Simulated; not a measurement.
**Co3Ru: from a guess to a relaxed structure**

Where does this trial cell of Co3Ru go when cell and atoms are let free?

Computed with an electronic-structure code (DFT PBE, scalar-relativistic, plane waves, PAW, unless a step's input says otherwise).

2 further runs of the same task are left out: 1 that didn't finish, 1 set aside as unsound or not needed.

## Step 1: The structure to begin with

Symmetry: P4/mmm, No. 123, tetragonal system. The conventional cell has a = 2.929 Å, b = 2.929 Å, c = 5.396 Å, α = 90.00°, β = 90.00°, γ = 90.00°. Co (site symmetry 4mm) is surrounded by 2 Co at 1.65 to 1.87 Å. Co (site symmetry 4/mmm) has 2 Co at 1.87 Å as nearest neighbours. Around Ru (site symmetry 4/mmm) lie 8 Co at 2.23 Å.

As a file:

```
Co Ru
1.0
     2.92866    0.00000    0.00000
     0.00000    2.92866    0.00000
     0.00000    0.00000    5.39569
Co Ru
3 1
Cartesian
  0.0000 0.0000 3.5223
  0.0000 0.0000 1.8734
  0.0000 0.0000 0.0000
  1.4643 1.4643 2.6978
```

Recipe of the guess: random cell by space group and Wyckoff sites (P4/mmm, No. 123). Its size is a rough estimate.

## Step 2: The guess as it stands, on a coarse mesh

The input, input.yaml:

```yaml
crystal:
  lattice:
    - [2.92865925, 0.0, 0.0]
    - [0.0, 2.92865925, 0.0]
    - [0.0, 0.0, 5.3956852]
  atoms:
    - { symbol: Co, position: [0.0, 0.0, 0.6527989], spin: 3.0 }
    - { symbol: Co, position: [0.0, 0.0, 0.3472011], spin: 3.0 }
    - { symbol: Co, position: [0.0, 0.0, 0.0], spin: 3.0 }
    - { symbol: Ru, position: [0.5, 0.5, 0.5] }
basis:
  ecutwfc: 420
kpoints:
  mp_grid: { grid: [6, 6, 4] }
hamiltonian:
  xc: pbe
scf:
  occupations: { method: gaussian, width: 0.1 }
  lower_state_search: "off"
output:
  forces: true
  stress: true
  eigenvalues: true
  populations: true
magnetization:
  spin_polarized: true
```

Command:

```bash
$ dft run input.yaml --threads 1 --pin off --max-ram 2560MiB --backend cpu --events-out ev --progress --plain --runs-dir out
```

Standard output, shortened:

```text
[...]
SCF converged after 27 iterations
Magnetization: 0.4812 μB (33.7406 up, 33.2594 down)
Absolute magnetization: 0.5351 μB (∫|ρ↑−ρ↓|, with the PAW one-centre terms)
Spin contamination: 0.0400 ħ² per cell (⟨S²⟩ above its minimum at these occupations)
Per-site moments (μB) at R_I (Å): [(0.05454264777995828, 0.6801751797276809), (0.05454264777995826, 0.6801751797276809), (0.35727038132526784, 0.7727724826361595), (-0.006991122457557528, 0.9194446561061315)]
Free energy (F): -21244.579231 eV
[...]
E sigma→0 (E₀):  -21244.564649 eV
Entropy (-TS):   -0.029164 eV (-7.291 meV/atom)
Fermi energy:    20.030628 eV
[...]
--- Forces (eV/Å), atoms counted from 1 ---
  atom   1  Co     0.00000000     0.00000000    18.10447014
  atom   2  Co    -0.00000000     0.00000000   -18.10447014
  atom   3  Co    -0.00000000     0.00000000     0.00000000
  atom   4  Ru     0.00000000    -0.00000000     0.00000000
[...]
--- Stress (GPa, compression-positive) ---
       71.239038       0.000000      -0.000000
        0.000000      71.239038       0.000000
       -0.000000       0.000000     195.368459
  P = ⅓ Tr σ = 112.6155 GPa (1126.155 kbar)
--- Band table (eV; the first three rows and the last of 60) ---
[...]
--- Löwdin populations: 4 sites ---
  site symbol       q [e]    m [muB]
     0     Co     16.7094     0.0596
     1     Co     16.7094     0.0596
     2     Co     16.7550     0.3851
     3     Ru     16.3075    -0.0110
  spilling = 0.007740 (of n_electrons = 67.000000)
```

It took 8 s on 1 thread of Intel Xeon 6975P-C (Granite Rapids), shared host; peak memory 0.45 GiB.

Site by site:

```csv
atom,moment in the atom's sphere (μB),Löwdin electrons
Co1,0.05,16.71
Co2,0.05,16.71
Co3,0.36,16.75
Ru4,-0.01,16.31
```

The Löwdin counts miss 0.52 of the 67 electrons, which the atomic orbitals do not span, so they are no charges.

The probe gives pressure 112.6 GPa, largest force 18.10 eV/Å, gap on this mesh none (metal). A guess like this is first relaxed loosely on the coarse mesh.

(Continued in part 2 of 3.)
